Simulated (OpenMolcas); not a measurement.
# Ni⁴⁺ among point charges: CASSCF and CASPT2 levels and susceptibility

Aim: the splitting of the states of Ni⁴⁺ in the field of 6 point charges, its lowest levels with spin-orbit coupling and its magnetic susceptibility.

The numbers are computed with OpenMolcas 26.06 (state-averaged CASSCF and CASPT2, spin-orbit coupling by RASSI with atomic mean-field integrals), except any that are marked as measured or tabulated.

### 1 The system

```
Species                           : Ni⁴⁺ (nickel, Z = 28, 24 electrons)
Basis                             : ANO-RCC-VTZP [6s5p3d2f1g], 59 functions
Scalar Hamiltonian                : DKH2, point nucleus
Inactive shells                   : 1s 2s 2p 3s 3p
Active space                      : 6 electrons in 5 orbitals (3d)
Some configurations of this space : 3d⁶
Orbitals                          : optimised for each spin and parity, averaged over all roots
```

Outer shells as boxes (Hund's rule):

3d6
```
3d [↑↓][↑ ][↑ ][↑ ][↑ ]
```

The ion sits among 6 point charges of -2 e arranged as a tetragonal octahedron (D4h), 2.15 Å from the ion, with the axial distance 2.300 Å.

The work runs as a chain of OpenMolcas steps in one folder; each step below is one input file. Labels, J, g values, rates, χT and fits are worked out afterwards by a script from the matrices that RASSI stores. The input lists half of the charges; inversion (Group=XYZ) makes the rest.

### 2 GATEWAY and SEWARD: basis and integrals

The input, a.inp:

```
&GATEWAY
Coord
1

Ni 0.0 0.0 0.0
Basis=ANO-RCC-VTZP
Group=XYZ
NoMove
AngMom=0.0 0.0 0.0
AMFI
XField
3 Angstrom 0
2.150000 0.000000 0.000000 -2.000000
0.000000 2.150000 0.000000 -2.000000
0.000000 0.000000 2.300500 -2.000000
&SEWARD
```

The run is started by

```sh
> OMP_NUM_THREADS=1 MOLCAS_MEM=1689 MOLCAS_PROJECT=a pymolcas a.inp > a.log
```

Log:

```text
Basis set label: NI.ANO-RCC...6S5P3D2F1G.

      Electronic valence basis set:
      ------------------
      Associated Effective Charge  28.000000 au
      Associated Actual Charge     28.000000 au
      Nuclear Model: Point charge

      Shell  nPrim  nBasis  Cartesian Spherical Contaminant
         s      21       6        X
         p      15       5        X
         d      10       3                 X
         f       6       2                 X
         g       4       1                 X
                  Relativistic Douglas-Kroll-Hess integrals:
                    - DKH order of Hamiltonian: 2
                    - DKH order of Properties : 0
                  Atomic mean-field integrals
```

### 3 Reference wave functions, quintets of even parity, 5 roots

The input, a.inp:

```
&RASSCF
FileOrb=start.orb
Symmetry=1
Spin=5
nActEl=6 0 0
Inactive=3 6
Ras2=5 0
CIRoot=5 5 1
SDav=5
CIMx=300
Iter=120 100
PrWF=0.3
OrbListing=Nothing
MaxOrb=0
>>> COPY $Project.JobIph JOB001
```

start.orb holds the contracted functions of the basis, ordered by shell, or the orbitals of the step before.

Log, shortened:

```text
[...]
      Number of active orbitals                  5
[...]
      Spin quantum number                      2.0
[...]
      Active orbitals                            5   0
[...]
      Number of CSFs                             5
      Number of root(s) required                 5
[...]
      Convergence after  8 iterations
[...]
      Natural orbitals and occupation numbers for root  1
      sym 1:   1.000000   1.000000   1.000000   2.000000   1.000000
      Natural orbitals and occupation numbers for root  2
      sym 1:   1.000000   2.000000   1.000000   1.000000   1.000000
      Natural orbitals and occupation numbers for root  3
      sym 1:   2.000000   1.000000   1.000000   1.000000   1.000000
::    RASSCF root number  1 Total energy:  -1526.62240492
::    RASSCF root number  2 Total energy:  -1526.62240492
::    RASSCF root number  3 Total energy:  -1526.61919229
::    RASSCF root number  4 Total energy:  -1526.61873996
::    RASSCF root number  5 Total energy:  -1526.61331047
```

### 4 CASSCF: triplets of even parity, 45 roots

The input, a.inp:

```
&RASSCF
FileOrb=start.orb
Symmetry=1
Spin=3
nActEl=6 0 0
Inactive=3 6
Ras2=5 0
CIRoot=45 45 1
SDav=45
CIMx=300
Iter=120 100
PrWF=0.3
OrbListing=Nothing
MaxOrb=0
>>> COPY $Project.JobIph JOB002
```

Log, shortened:

```text
[...]
      Number of active orbitals                  5
[...]
      Spin quantum number                      1.0
[...]
      Active orbitals                            5   0
[...]
      Number of CSFs                            45
      Number of root(s) required                45
[...]
      Convergence after  7 iterations
[...]
      Natural orbitals and occupation numbers for root  1
      sym 1:   1.329306   1.563569   0.969850   1.397169   0.740108
      Natural orbitals and occupation numbers for root  2
      sym 1:   0.969850   1.397169   1.329306   1.563569   0.740108
      Natural orbitals and occupation numbers for root  3
      sym 1:   0.769104   1.432299   1.421269   1.432299   0.945028
::    RASSCF root number  1 Total energy:  -1526.49023693
::    RASSCF root number  2 Total energy:  -1526.49023693
::    RASSCF root number  3 Total energy:  -1526.48893747
[...]
::    RASSCF root number 27 Total energy:  -1526.45007547
::    RASSCF root number 28 Total energy:  -1526.45007547
::    RASSCF root number 29 Total energy:  -1526.44968911
::    RASSCF root number 30 Total energy:  -1526.44908459
```

### 5 CASSCF: singlets of even parity, 50 roots

The input, a.inp:

```
&RASSCF
FileOrb=start.orb
Symmetry=1
Spin=1
nActEl=6 0 0
Inactive=3 6
Ras2=5 0
CIRoot=50 50 1
SDav=50
CIMx=300
Iter=120 100
PrWF=0.3
OrbListing=Nothing
MaxOrb=0
>>> COPY $Project.JobIph JOB003
```

Log, shortened:

```text
[...]
      Number of active orbitals                  5
[...]
      Spin quantum number                      0.0
[...]
      Active orbitals                            5   0
[...]
      Number of CSFs                            50
      Number of root(s) required                50
[...]
      Convergence after  7 iterations
[...]
      Natural orbitals and occupation numbers for root  1
      sym 1:   1.730738   1.730738   0.428505   1.671293   0.438727
      Natural orbitals and occupation numbers for root  2
      sym 1:   1.523430   1.177059   0.534182   1.762027   1.003302
      Natural orbitals and occupation numbers for root  3
      sym 1:   1.762027   1.523430   1.003302   1.177059   0.534182
::    RASSCF root number  1 Total energy:  -1526.42592794
::    RASSCF root number  2 Total energy:  -1526.42458150
::    RASSCF root number  3 Total energy:  -1526.42458150
[...]
::    RASSCF root number 27 Total energy:  -1526.35644762
::    RASSCF root number 28 Total energy:  -1526.35312710
::    RASSCF root number 29 Total energy:  -1526.31975942
::    RASSCF root number 30 Total energy:  -1526.31975942
```

### 6 State interaction with spin-orbit coupling

The input, a.inp:

```
&RASSI
NrOfJobIphs=3 5 45 50
1 2 3 4 5
1 2 3 4 5 6 7 8 9 10 11 12 13 14 15 16 17 18 19 20 21 22 23 24 25 26 27
28 29 30 31 32 33 34 35 36 37 38 39 40 41 42 43 44 45
1 2 3 4 5 6 7 8 9 10 11 12 13 14 15 16 17 18 19 20 21 22 23 24 25 26 27
28 29 30 31 32 33 34 35 36 37 38 39 40 41 42 43 44 45 46 47 48 49 50
IphNames
JOB001
JOB002
JOB003
EJob
SpinOrbit
DIPRint=1.0
SOCoupling=1000.0
Subsets=2
Property=9
'ANGMOM' 1 'ANGMOM' 2 'ANGMOM' 3 'MLTPL  1' 1 'MLTPL  1' 2 'MLTPL  1' 3
'AMFI' 1 'AMFI' 2 'AMFI' 3
SOProperty=3
'ANGMOM' 1 'ANGMOM' 2 'ANGMOM' 3
```

Log, shortened:

```text
SPIN-FREE ENERGIES:
  (Shifted by EMIN (a.u.) =      -1526.6224049177)
 SF State       Relative EMIN(au)   Rel lowest level(eV)    D:o, cm**(-1)      L_eff
     1             0.0000000000        0.0000000000              0.0000         2.0
     2             0.0000000000        0.0000000000              0.0000         2.0
     3             0.0032126265        0.0874200205            705.0900         2.0
     4             0.0036649555        0.0997285194            804.3648         2.0
     5             0.0090944499        0.2474725894           1996.0010         2.0
     6             0.1321679867        3.5964741361          29007.5202         4.9
     7             0.1321679867        3.5964741361          29007.5202         4.9
     8             0.1334674497        3.6318343240          29292.7193         4.9
     9             0.1344039417        3.6573175711          29498.2556         5.0
    10             0.1344039417        3.6573175711          29498.2556         5.0
[...]
Eigenvalues of complex Hamiltonian:
   -----------------------------------
  (Shifted by EMIN (a.u.) =      -1526.6224049177)
 SO State       Relative EMIN(au)   Rel lowest level(eV)    D:o, cm**(-1)     J-value
     1            -0.0029722463        0.0000000000              0.0000         3.4
     2            -0.0028308310        0.0038481044             31.0371         3.2
     3            -0.0028308310        0.0038481044             31.0371         3.2
     4            -0.0026558750        0.0086089004             69.4355         3.4
     5            -0.0025893032        0.0104204128             84.0463         3.9
     6            -0.0025647942        0.0110873364             89.4254         3.3
     7            -0.0025647942        0.0110873364             89.4254         3.3
     8             0.0001867796        0.0859614724            693.3260         2.8
     9             0.0008136938        0.1030206762            830.9178         2.6
    10             0.0008136938        0.1030206762            830.9178         2.6
    11             0.0014455723        0.1202149681            969.5991         1.6
[...]
```

These steps took 20 s in all on 1 thread of Arm Neoverse V2, shared host.

Spin-free states, with their symmetry labels:

```csv
state,degeneracy,E (cm-1),free-ion L (%)
5E,2,0,D (100)
5A1,1,705,D (100)
5B2,1,804,D (100)
5B1,1,1996,D (100)
3E,2,29008,H (98)
3A2,1,29293,H (98)
3E,2,29498,H (99)
3B2,1,29521,H (99)
3A2,1,30047,H (94)
3A1,1,30060,H (100)
3E,2,30177,H (95)
3B1,1,30247,H (99)
3E,2,32847,P (76)
3A2,1,33172,P (93)
3B2,1,34092,F (96)
3A2,1,34169,F (90)
3E,2,34253,F (97)
3E,2,34398,F (76)
3B1,1,34493,F (99)
3B2,1,36892,G (96)
3E,2,36943,G (98)
3A1,1,37477,G (100)
3B1,1,37575,G (98)
3E,2,37822,G (96)
```

With spin-orbit coupling:

| E (cm-1) | Degeneracy | Label | 2S+1 | g |
| --- | --- | --- | --- | --- |
| 0.0 | 1 | B2 | 5 |  |
| 31.0 | 2 | E | 5 | 0.00 0.00 4.25 |
| 69.4 | 1 | B1 | 5 |  |
| 84.0 | 1 | A1 | 5 |  |
| 89.4 | 2 | E | 5 | 0.00 0.00 2.79 |
| 693.3 | 1 | A2 | 5 |  |
| 830.9 | 2 | E | 5 | 0.00 0.00 4.70 |
| 969.6 | 1 | A1 | 5 |  |
| 1014 | 1 | A2 | 5 |  |
| 1361 | 1 | B2 | 5 |  |
| 1419 | 2 | E | 5 | 0.00 0.00 5.68 |
| 1496 | 1 | B1 | 5 |  |
| 1724 | 1 | B2 | 5 |  |
| 1842 | 2 | E | 5 | 0.00 0.00 3.51 |
| 1885 | 1 | A1 | 5 |  |
| 2710 | 1 | B1 | 5 |  |
| 2821 | 2 | E | 5 | 0.00 0.00 1.49 |
| 3044 | 1 | A2 | 5 |  |
| 3054 | 1 | A1 | 5 |  |
| 29194 | 1 | B1 | 3 |  |
| 29208 | 1 | B2 | 3 |  |
| 29422 | 2 | E | 3 | 0.00 0.00 6.33 |
| 29468 | 1 | A1 | 3 |  |
| 29691 | 1 | B1 | 3 |  |

The table of states holds 24 of 76 computed; the rest, higher up, is left out. Principal g values are given for doublets only; a zero marks a field direction without first-order Zeeman splitting.

Powder χT (cm³ K/mol): 0.42 at 2 K, 1.05 at 5 K, 2.05 at 10 K, 3.43 at 20 K, 4.70 at 50 K, 5.04 at 100 K, 5.12 at 150 K, 5.16 at 200 K, 5.19 at 250 K, 5.20 at 300 K.

(Continued in part 2 of 2.)
